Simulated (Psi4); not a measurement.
# MP3/6-31G(d) (spherical functions) run of CH4AlClO (SMILES C[O][AlH][Cl])

What is the vertical singlet–triplet gap of CH4AlClO at MP3/6-31G* (spherical functions)? 

The results are computed with Psi4 1.11.

9 further runs of the same task are left out: 7 that didn't finish, 2 set aside as unsound or not needed.

**1. Starting point**

The species is CH4AlClO (8 atoms), meant as a singlet with charge 0. As SMILES, `C[O][AlH][Cl]`. The coordinates come from a PBE0-D4/def2-TZVP relaxation. This is one conformer, not always the lowest.

Bond lengths: C1–O2 1.400 Å, O2–Al3 1.672 Å, Al3–Cl4 2.097 Å, C1–H5 1.094 Å, C1–H6 1.096 Å, C1–H7 1.094 Å, Al3–H8 1.563 Å. Angles: C1–O2–Al3 136.5°, O2–Al3–Cl4 118.9°, O2–C1–H5 109.9°, O2–C1–H6 112.3°, O2–C1–H7 109.8°, O2–Al3–H8 119.8°, Cl4–Al3–H8 121.3°, H5–C1–H6 108.3°, H5–C1–H7 108.0°, H6–C1–H7 108.3°.

**2. A single-point energy at MP3/6-31G(d) (spherical functions)**

ch4alclo.py reads:

```python
import psi4

psi4.set_memory('2200 MB')
psi4.set_num_threads(1)
psi4.set_output_file('psi4.out', False)

m = psi4.geometry("""
0 1
C      0.132200     1.250600     0.263000
O      0.645300     0.052000    -0.246000
Al     0.103400    -1.519700    -0.426600
Cl    -1.829000    -2.007800     0.224400
H      0.118400     2.012400    -0.522500
H     -0.886500     1.136200     0.650000
H      0.770200     1.612600     1.075000
H      1.038000    -2.593300    -1.072900
symmetry c1
""")

options = {'basis': '6-31G*', 'puream': True, 'e_convergence': 1e-09, 'd_convergence': 1e-08, 'scf_type': 'pk', 'num_frozen_docc': 12, 'mp_type': 'conv'}
psi4.set_options(options)

E, wfn = psi4.energy('mp3', molecule=m, return_wfn=True)
print(f'mp3 energy: {E:.10f} Eh')
for k, v in sorted(psi4.core.scalar_variables().items()):
    print(f'{k:45s} {v:18.10f}')
```

Command:

```console
$ python ch4alclo.py
```

psi4.out:

```text
[...]
  Running in c1 symmetry.
[...]
  Nuclear repulsion =  196.040773346777712
[...]
  Multiplicity = 1
[...]
  Nalpha       = 24
  Nbeta        = 24
[...]
    Number of basis functions: 72
[...]
   @RHF iter   1:  -816.46349635526212   -9.06731e-01   6.07429e-03 ADIIS/DIIS
[...]
   @RHF iter  11:  -816.55339231255732   -2.50111e-12   5.41955e-09 DIIS
[...]
    Orbital Energies [Eh]
    ---------------------
    Doubly Occupied:
       1A   -104.799427     2A    -58.502430     3A    -20.550015
       4A    -11.277078     5A    -10.540653     6A     -8.008410
       7A     -8.006691     8A     -8.006482     9A     -4.926740
      10A     -3.242202    11A     -3.240952    12A     -3.238898
      13A     -1.335327    14A     -1.077407    15A     -0.923311
      16A     -0.663248    17A     -0.625128    18A     -0.620125
      19A     -0.552393    20A     -0.487242    21A     -0.471840
      22A     -0.459461    23A     -0.453756    24A     -0.450248
[...]
  @RHF Final Energy:  -816.55339231255732
   => Energetics <=
    Nuclear Repulsion Energy =            196.0407733467777120
    One-Electron Energy =               -1520.2693995672918845
    Two-Electron Energy =                 507.6752339079567946
    Total Energy =                       -816.5533923125573210
[...]
 Multipole Moments:
 ------------------------------------------------------------------------------------
     Multipole            Electronic (a.u.)      Nuclear  (a.u.)        Total (a.u.)
 ------------------------------------------------------------------------------------
 L = 1.  Multiply by 2.5417464519 to convert [e a0] to [Debye]
 Dipole X            :         -3.2645922            3.5374040            0.2728118
 Dipole Y            :         -6.7578434            7.1758341            0.4179907
 Dipole Z            :         -0.4017613            0.3982387           -0.0035226
 Magnitude           :                                                    0.4991542
[...]
	SCS-MP2 Total Energy (a.u.)        :  -817.02604403247472
	SOS-MP2 Total Energy (a.u.)        :  -817.02170853720281
[...]
	SOS-PI-MP2 Total Energy (a.u.)     :  -817.05773286217550
[...]
	MP2 Total Energy (a.u.)            :  -817.03471502301863
[...]
	SCS-MP3 Total Energy (a.u.)        :  -817.03297554010544
[...]
	MP3 Total Energy (a.u.)            :  -817.06244105354165
[...]
```

It took 5.4 s on 1 thread of Intel Xeon 6975P-C (Granite Rapids), shared host; peak memory 0.36 GiB.

**3. The triplet, same level**

job.json reads:

```json
{
  "schema_name": "qcschema_input",
  "schema_version": 1,
  "molecule": {
    "schema_name": "qcschema_molecule",
    "schema_version": 2,
    "symbols": ["C", "O", "Al", "Cl", "H", "H", "H", "H"],
    "geometry": [0.24982179, 2.36329149, 0.49699797, 1.21944027, 0.09826576, -0.46487263, 0.19539768, -2.87181679, -0.80615716, -3.45630908, -3.79419211, 0.42405454, 0.22374357, 3.80288485, -0.9873819, -1.67524221, 2.14710682, 1.22832198, 1.45546706, 3.04737235, 2.03145558, 1.96153572, -4.90062676, -2.02748716],
    "molecular_charge": 0,
    "molecular_multiplicity": 3,
    "fix_symmetry": "c1",
    "fix_com": true,
    "fix_orientation": true
  },
  "driver": "energy",
  "model": {
    "method": "mp3",
    "basis": "6-31G*"
  },
  "keywords": {
    "reference": "uhf",
    "puream": true,
    "e_convergence": 1e-09,
    "d_convergence": 1e-08,
    "scf_type": "pk",
    "num_frozen_docc": 12,
    "maxiter": 100,
    "mp_type": "conv"
  }
}
```

Command:

```console
$ psi4 --qcschema job.json -n 1 --memory 2200MB
```

stdout:

```text
[...]
  Running in c1 symmetry.
[...]
  Nuclear repulsion =  196.040773544781587
[...]
  Multiplicity = 3
[...]
  Nalpha       = 25
  Nbeta        = 23
[...]
    Number of basis functions: 72
[...]
   @UHF iter   1:  -816.16946822098669   -6.12703e-01   6.41267e-03 ADIIS/DIIS
[...]
   @UHF iter  18:  -816.29091512325840   -6.70752e-12   9.12260e-09 DIIS
[...]
   @S^2 Observed:                2.003621592E+00
[...]
    Orbital Energies [Eh]
    ---------------------
    Alpha Occupied:
       1A   -104.801590     2A    -58.518013     3A    -20.527319
       4A    -11.264810     5A    -10.541462     6A     -8.010103
       7A     -8.007837     8A     -8.007230     9A     -4.946233
      10A     -3.265090    11A     -3.264392    12A     -3.258100
      13A     -1.318653    14A     -1.076615    15A     -0.909178
      16A     -0.780468    17A     -0.638035    18A     -0.615485
      19A     -0.601095    20A     -0.532083    21A     -0.476426
      22A     -0.466023    23A     -0.448338    24A     -0.442964
      25A     -0.183071
    Alpha Virtual:
[...]
  @UHF Final Energy:  -816.29091512325840
   => Energetics <=
    Nuclear Repulsion Energy =            196.0407735447815867
    One-Electron Energy =               -1519.9739840465672387
    Two-Electron Energy =                 507.6422953785273080
    Total Energy =                       -816.2909151232584009
  UHF NO Occupations:
  HONO-2 :   23  A 1.9991726
  HONO-1 :   24  A 1.0000000
[...]
 Multipole Moments:
 ------------------------------------------------------------------------------------
     Multipole            Electronic (a.u.)      Nuclear  (a.u.)        Total (a.u.)
 ------------------------------------------------------------------------------------
 L = 1.  Multiply by 2.5417464519 to convert [e a0] to [Debye]
 Dipole X            :         43.9866029          -42.9971275            0.9894754
 Dipole Y            :         82.1222459          -82.7722719           -0.6500260
 Dipole Z            :          3.2020769           -3.7632006           -0.5611238
 Magnitude           :                                                    1.3101356
[...]
	SCS-MP2 Total Energy (a.u.)        :  -816.75270225465272
	SOS-MP2 Total Energy (a.u.)        :  -816.74639128626040
[...]
	SOS-PI-MP2 Total Energy (a.u.)     :  -816.78142791418361
[...]
	MP2 Total Energy (a.u.)            :  -816.76532419143757
[...]
	SCS-MP3 Total Energy (a.u.)        :  -816.75916007361161
[...]
	MP3 Total Energy (a.u.)            :  -816.79115546727292
[...]
```

The result, in JSON:

```text
{
 "driver": "energy",
 "model": {
  "method": "mp3",
  "basis": "6-31G*"
 },
 "success": true,
 "return_result": -816.7911554672729,
 "properties": {
  "calcinfo_nbasis": 72,
  "calcinfo_nmo": 72,
  "calcinfo_nalpha": 25,
  "calcinfo_nbeta": 23,
  "calcinfo_natom": 8,
  "nuclear_repulsion_energy": 196.0407735447816,
  "return_energy": -816.7911554672729,
  "scf_one_electron_energy": -1519.9739840465672,
  "scf_two_electron_energy": 507.6422953785273,
  "scf_dipole_moment": [0.9894754260088163, -0.6500259951230447, -0.5611237505624191],
  "scf_total_energy": -816.2909151232584,
  "scf_iterations": 18,
  "mp2_same_spin_correlation_energy": -0.12404278894687171,
  "mp2_opposite_spin_correlation_energy": -0.35036627923227265,
  "mp2_singles_energy": 0.0,
  "mp2_doubles_energy": -0.4744090681791443,
  "mp2_correlation_energy": -0.4744090681791704,
  "mp2_total_energy": -816.7653241914376
 }
}
```

Wall time 7.5 s (1 thread of Intel Xeon 6975P-C (Granite Rapids), shared host); peak memory 0.37 GiB.

**4. What came out**

Level: MP3/6-31G* (spherical functions), 12 core orbitals frozen.

```
                                                           quantity          value
                                              singlet: total energy  -817.06244 Eh
                       singlet: HOMO energy (Hartree–Fock orbitals)      -12.25 eV
                       singlet: LUMO energy (Hartree–Fock orbitals)        1.97 eV
                     singlet: HOMO–LUMO gap (Hartree–Fock orbitals)       14.22 eV
              singlet: correlation energy (12 core orbitals frozen)     -509.0 mEh
                                              triplet: total energy  -816.79116 Eh
triplet: HOMO energy (Hartree–Fock orbitals) (highest over α and β)       -4.98 eV
 triplet: LUMO energy (Hartree–Fock orbitals) (lowest over α and β)       -4.02 eV
              triplet: correlation energy (12 core orbitals frozen)     -500.2 mEh
                         triplet: ⟨S²⟩ of the reference determinant          2.004
                   vertical energy of the triplet above the singlet       7.382 eV
```

In words: At this shape the triplet lies 7.38 eV (712 kJ/mol) above the singlet.
